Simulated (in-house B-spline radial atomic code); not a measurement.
**Og¹⁰⁶⁺: highest level by several methods**

How far apart do common methods put the highest occupied level of Og¹⁰⁶⁺?

The numbers are computed with in-house B-spline radial atomic code version 1 (scalar-relativistic (X2C), several functionals, spin-polarised; spherical all-electron atom at the radial basis limit), except any that are marked as measured or tabulated.

## 1. Starting point

- element: oganesson (Z = 118)
- charge: +106
- electrons: 12
- configuration: [Ne] 3s2
- nucleus: Fermi, rms radius 6.135 fm

Outer shells as boxes (Hund's rule):

[Ne] 3s2
```
[Ne] core
3s [↑↓]
```

Where spins are not typed, each open shell is filled with up spins first.

The configuration is taken from the isoelectronic series, and need not be the lowest at this charge.

## 2. B97-1

The run's settings:

```ini
Z = 118
electrons = 12.0
configuration = [Ne] 3s2
hamiltonian = x2c
method = b97_1
spin_polarised = True
nucleus = fermi
rms_radius = 6.1351936736526005
mass_number = 295
atomic_mass = 295.216178
speed_of_light = 137.035999084
```

From the run's result record (rounded, not every field):

```text
{
  "status": "converged",
  "scf [iteration, energy, orbital gradient]": [
    [1, -35237.2470153, 17.0],
    [2, -35282.9250946, 0.656],
    [3, -35282.9845182, 0.315],
    [4, -35282.9981673, 0.151],
    [5, -35283.0022277, 0.0062],
    [6, -35283.0022348, 2.47e-06],
    [7, -35283.0022348, 1.65e-08]
  ],
  "energy [hartree]": {"total": -35283.0022348, "kinetic": 61635.52321, "nuclear": -98540.8372384, "coulomb": 1963.35948463, "exact_exchange": -68.8889030777, "xc": -272.158787837},
  "orbitals [hartree, bohr; up spins, the down spins are equal]": [
    ["name", "occ", "eps", "<r>", "<r^2>", "<1/r>", "r_max"],
    ["1s up", 1.0, -8610.9752, 0.0077147, 9.3068e-05, 279.57, 0.0033363],
    ["2s up", 1.0, -2155.1298, 0.035373, 0.0015598, 72.254, 0.030217],
    ["2p up", 3.0, -1702.6501, 0.036784, 0.0016851, 36.21, 0.027911],
    ["3s up", 1.0, -856.98127, 0.091277, 0.009702, 25.245, 0.086955]
  ],
  "sum_r [bohr^k]": {"-1": 971.4011, "1": 0.489431, "2": 0.03282024},
  "ionisation_energy [hartree]": 860.268257
}
```

Run time: 0.1 s. Hardware: 1 thread, shared host.

The run also solves the next ion with the same method; the record keeps the difference, ionisation_energy.

## 3. HSE06

The settings differ from step 2 so:

```diff
@@ -4,3 +4,3 @@
 hamiltonian = x2c
-method = b97_1
+method = hse06
 spin_polarised = True
```

Main fields:

```text
{
  "status": "converged",
  "scf [iteration, energy, orbital gradient]": [
    [1, -35236.9677368, 17.0],
    [2, -35282.7222438, 0.663],
    [3, -35282.7807471, 0.318],
    [4, -35282.7941965, 0.153],
    [5, -35282.7982021, 0.00623],
    [6, -35282.798209, 2.49e-06],
    [7, -35282.798209, 9.61e-09]
  ],
  "energy [hartree]": {"total": -35282.798209, "kinetic": 61628.6992369, "nuclear": -98534.0814916, "coulomb": 1963.42195203, "exact_exchange": -81.8254481856, "xc": -259.012458184},
  "orbitals [hartree, bohr; up spins, the down spins are equal]": [
    ["name", "occ", "eps", "<r>"],
    ["1s up", 1.0, -8614.1689, 0.007714],
    ["2s up", 1.0, -2155.856, 0.035371],
    ["2p up", 3.0, -1703.1438, 0.036783],
    ["3s up", 1.0, -857.23775, 0.091275]
  ],
  "sum_r [bohr^k]": {"-1": 971.3025, "1": 0.4894162, "2": 0.03281836},
  "ionisation_energy [hartree]": 860.417364
}
```

It took 0.16 s on 1 thread, shared host.

## 4. fractional-occupation HF

The settings differ from step 3 so:

```diff
@@ -4,3 +4,3 @@
 hamiltonian = x2c
-method = hse06
+method = hf,
 spin_polarised = True
```

Main fields:

```text
{
  "status": "converged",
  "scf [iteration, energy, orbital gradient]": [
    [1, -35224.5436007, 16.9],
    [2, -35270.0168278, 0.419],
    [3, -35270.0423889, 0.204],
    [4, -35270.0484356, 0.0989],
    [5, -35270.0503077, 0.00275],
    [6, -35270.0503091, 4.16e-06],
    [7, -35270.0503091, 2.66e-08]
  ],
  "energy [hartree]": {"total": -35270.0503091, "kinetic": 61537.5857384, "nuclear": -98442.7290245, "coulomb": 1963.04879491, "exact_exchange": -327.955817879},
  "orbitals [hartree, bohr; up spins, the down spins are equal]": [
    ["name", "occ", "eps", "<r>"],
    ["1s up", 1.0, -8652.9768, 0.0077093],
    ["2s up", 1.0, -2169.0163, 0.035347],
    ["2p up", 3.0, -1711.9105, 0.036774],
    ["3s up", 1.0, -859.75407, 0.091358]
  ],
  "sum_r [bohr^k]": {"-1": 970.1946, "1": 0.4894745, "2": 0.03282997},
  "ionisation_energy [hartree]": 859.73532
}
```

Wall time 0.19 s (1 thread, shared host).

## 5. ωB97X

The settings differ from step 4 so:

```diff
@@ -4,3 +4,3 @@
 hamiltonian = x2c
-method = hf,
+method = wb97x
 spin_polarised = True
```

Main fields:

```text
{
  "status": "converged",
  "scf [iteration, energy, orbital gradient]": [
    [1, -35242.0335292, 17.0],
    [2, -35287.8517545, 0.676],
    [3, -35287.9135024, 0.324],
    [4, -35287.9276639, 0.155],
    [5, -35287.9318681, 0.00648],
    [6, -35287.9318757, 6.71e-06],
    [7, -35287.9318757, 9.22e-08]
  ],
  "energy [hartree]": {"total": -35287.9318757, "kinetic": 61653.0768573, "nuclear": -98558.5604655, "coulomb": 1963.58280213, "exact_exchange": -53.4502942025, "xc": -292.580775374},
  "orbitals [hartree, bohr; up spins, the down spins are equal]": [
    ["name", "occ", "eps", "<r>"],
    ["1s up", 1.0, -8609.2422, 0.0077145],
    ["2s up", 1.0, -2154.4956, 0.035373],
    ["2p up", 3.0, -1702.2676, 0.036784],
    ["3s up", 1.0, -857.19375, 0.091213]
  ],
  "sum_r [bohr^k]": {"-1": 971.612, "1": 0.4893066, "2": 0.03279203},
  "ionisation_energy [hartree]": 859.790353
}
```

Run time: 0.15 s. Hardware: 1 thread, shared host.

## 6. SCAN

The settings differ from step 5 so:

```diff
@@ -4,3 +4,3 @@
 hamiltonian = x2c
-method = wb97x
+method = scan,scan
 spin_polarised = True
```

Main fields:

```text
{
  "status": "converged",
  "scf [iteration, energy, orbital gradient]": [
    [1, -35281.5403931, 0.423],
    [2, -35281.552754, 0.00249],
    [3, -35281.5527542, 0.00124],
    [4, -35281.5527542, 0.000621],
    [5, -35281.5527543, 3.57e-06],
    [6, -35281.5527543, 2.12e-07]
  ],
  "energy [hartree]": {"total": -35281.5527543, "kinetic": 61617.0861093, "nuclear": -98522.514141, "coulomb": 1963.45471233, "xc": -339.579434905},
  "orbitals [hartree, bohr; up spins, the down spins are equal]": [
    ["name", "occ", "eps", "<r>"],
    ["1s up", 1.0, -8606.5744, 0.0077173],
    ["2s up", 1.0, -2154.0725, 0.035373],
    ["2p up", 3.0, -1701.8019, 0.036779],
    ["3s up", 1.0, -856.40288, 0.091282]
  ],
  "sum_r [bohr^k]": {"-1": 971.1406, "1": 0.4894227, "2": 0.03282125},
  "ionisation_energy [hartree]": 859.911762
}
```

Wall time 0.11 s (1 thread, shared host).

Meta-GGA runs start from a PBE run whose iterations are not counted.

## 7. M06-2X

The settings differ from step 6 so:

```diff
@@ -4,3 +4,3 @@
 hamiltonian = x2c
-method = scan,scan
+method = m062x
 spin_polarised = True
```

Main fields:

```text
{
  "status": "converged",
  "warnings": ["states collapsed into the nucleus by a negative tau potential were left out of the aufbau", "the next ion did not converge"],
  "scf [iteration, energy, orbital gradient]": [
    [1, -35283.4226125, 0.532],
    [2, -35283.4467414, 0.00467],
    [3, -35283.4467707, 0.00357],
    [4, -35283.4467915, 0.00314],
    [5, -35283.4468218, 0.00319],
    [6, -35283.4468594, 0.00323],
    [7, -35283.4468841, 0.00288],
    [8, -35283.446935, 0.00321],
    [9, -35283.4466887, 0.00533],
    [10, -35283.4467058, 0.00481],
    [11, -35283.4467021, 0.00468],
    [12, -35283.4466909, 0.00444],
    [13, -35283.4468493, 0.00276],
    [14, -35283.4463548, 0.00818],
    [15, -35283.4467342, 0.00485],
    [16, -35283.4467574, 0.00498],
    [17, -35283.4464705, 0.0114],
    [18, -35283.4468669, 0.00171],
    [19, -35283.446812, 0.00223],
    [20, -35283.4465367, 0.00573],
    [21, -35283.4468701, 0.00204],
    [22, -35283.446898, 0.00281],
    [23, -35283.446717, 0.00486],
    [24, -35283.4469358, 0.00348],
    [25, -35283.4470532, 0.00408],
    [26, -35283.4470745, 0.00726],
    [27, -35283.4468811, 0.00604],
    [28, -35283.4469914, 0.00504],
    [29, -35283.4466627, 0.00753],
    [30, -35283.447068, 0.00559],
    [31, -35283.4470505, 0.0073],
    [32, -35283.4470334, 0.00511],
    [33, -35283.4468756, 0.00583],
    [34, -35283.4458468, 0.00591],
    [35, -35283.4414407, 0.0357],
    [36, -35283.4470243, 0.00646],
    [37, -35283.4471489, 0.00628],
    [38, -35283.4468117, 0.011],
    [39, -35283.4462294, 0.018],
    [40, -35283.4471935, 0.00343],
    [41, -35283.4472316, 0.0036],
    [42, -35283.4472024, 0.00508],
    [43, -35283.4472438, 0.0011],
    [44, -35283.4472419, 0.0016],
    [45, -35283.4472428, 0.00121],
    "... 6 more rows left out ..."
  ],
  "energy [hartree]": {"total": -35283.4472451, "kinetic": 61614.4504868, "nuclear": -98519.8672908, "coulomb": 1963.44499983, "exact_exchange": -177.14106006, "xc": -164.334380853},
  "orbitals [hartree, bohr; up spins, the down spins are equal]": [
    ["name", "occ", "eps", "<r>"],
    ["1s up", 1.0, -8630.0658, 0.0077109],
    ["2s up", 1.0, -2159.825, 0.035363],
    ["2p up", 3.0, -1705.9936, 0.036771],
    ["3s up", 1.0, -857.70427, 0.091335]
  ],
  "sum_r [bohr^k]": {"-1": 971.1228, "1": 0.4894445, "2": 0.03282924}
}
```

Wall time 1.7 s (1 thread, shared host).

## 8. r2SCAN0

The settings differ from step 7 so:

```diff
@@ -4,3 +4,3 @@
 hamiltonian = x2c
-method = m062x
+method = r2scan0
 spin_polarised = True
```

Main fields:

```text
{
  "status": "converged",
  "scf [iteration, energy, orbital gradient]": [
    [1, -35278.1837274, 0.395],
    [2, -35278.2047092, 0.00303],
    [3, -35278.2047096, 0.0015],
    [4, -35278.2047097, 0.000746],
    [5, -35278.2047097, 7.68e-06],
    [6, -35278.2047097, 2.3e-07]
  ],
  "energy [hartree]": {"total": -35278.2047097, "kinetic": 61596.523268, "nuclear": -98501.8422657, "coulomb": 1963.30414964, "exact_exchange": -82.0035389023, "xc": -254.186322697},
  "orbitals [hartree, bohr; up spins, the down spins are equal]": [
    ["name", "occ", "eps", "<r>"],
    ["1s up", 1.0, -8618.045, 0.0077151],
    ["2s up", 1.0, -2157.7176, 0.035367],
    ["2p up", 3.0, -1704.2601, 0.036779],
    ["3s up", 1.0, -857.19263, 0.091309]
  ],
  "sum_r [bohr^k]": {"-1": 970.9003, "1": 0.4894545, "2": 0.03282658},
  "ionisation_energy [hartree]": 859.828261
}
```

Run time: 0.14 s. Hardware: 1 thread, shared host.

## 9. All methods side by side

| method | rung | total energy (hartree) | −ε highest (eV) |
| --- | --- | --- | --- |
| SCAN | meta-GGA | -35281.5528 | 23303.9 (3s up) |
| B97-1 | global hybrid | -35283.0022 | 23319.6 (3s up) |
| M06-2X | global hybrid | -35283.4472 | 23339.3 (3s up) |
| r2SCAN0 | global hybrid | -35278.2047 | 23325.4 (3s up) |
| HSE06 | range-separated hybrid | -35282.7982 | 23326.6 (3s up) |
| ωB97X | range-separated hybrid | -35287.9319 | 23325.4 (3s up) |
| fractional-occupation HF | Hartree-Fock | -35270.0503 | 23395.1 (3s up) |

What this shows: For minus the highest level the methods span 91.2 eV, from SCAN (23303.9 eV) to fractional-occupation HF (23395.1 eV), which is 0.39 % of the mean. No tabulated value is at hand. Relativistic terms that a run leaves out are large in so heavy an atom.

What each method cost (CPU seconds, one thread, shared host; runs marked * also made radial tables):

| method | CPU time |
| --- | --- |
| B97-1 | 0.1 s |
| SCAN | 0.11 s |
| r2SCAN0 | 0.14 s |
| ωB97X | 0.15 s |
| HSE06 | 0.16 s |
| fractional-occupation HF | 0.19 s |
| M06-2X | 1.7 s |
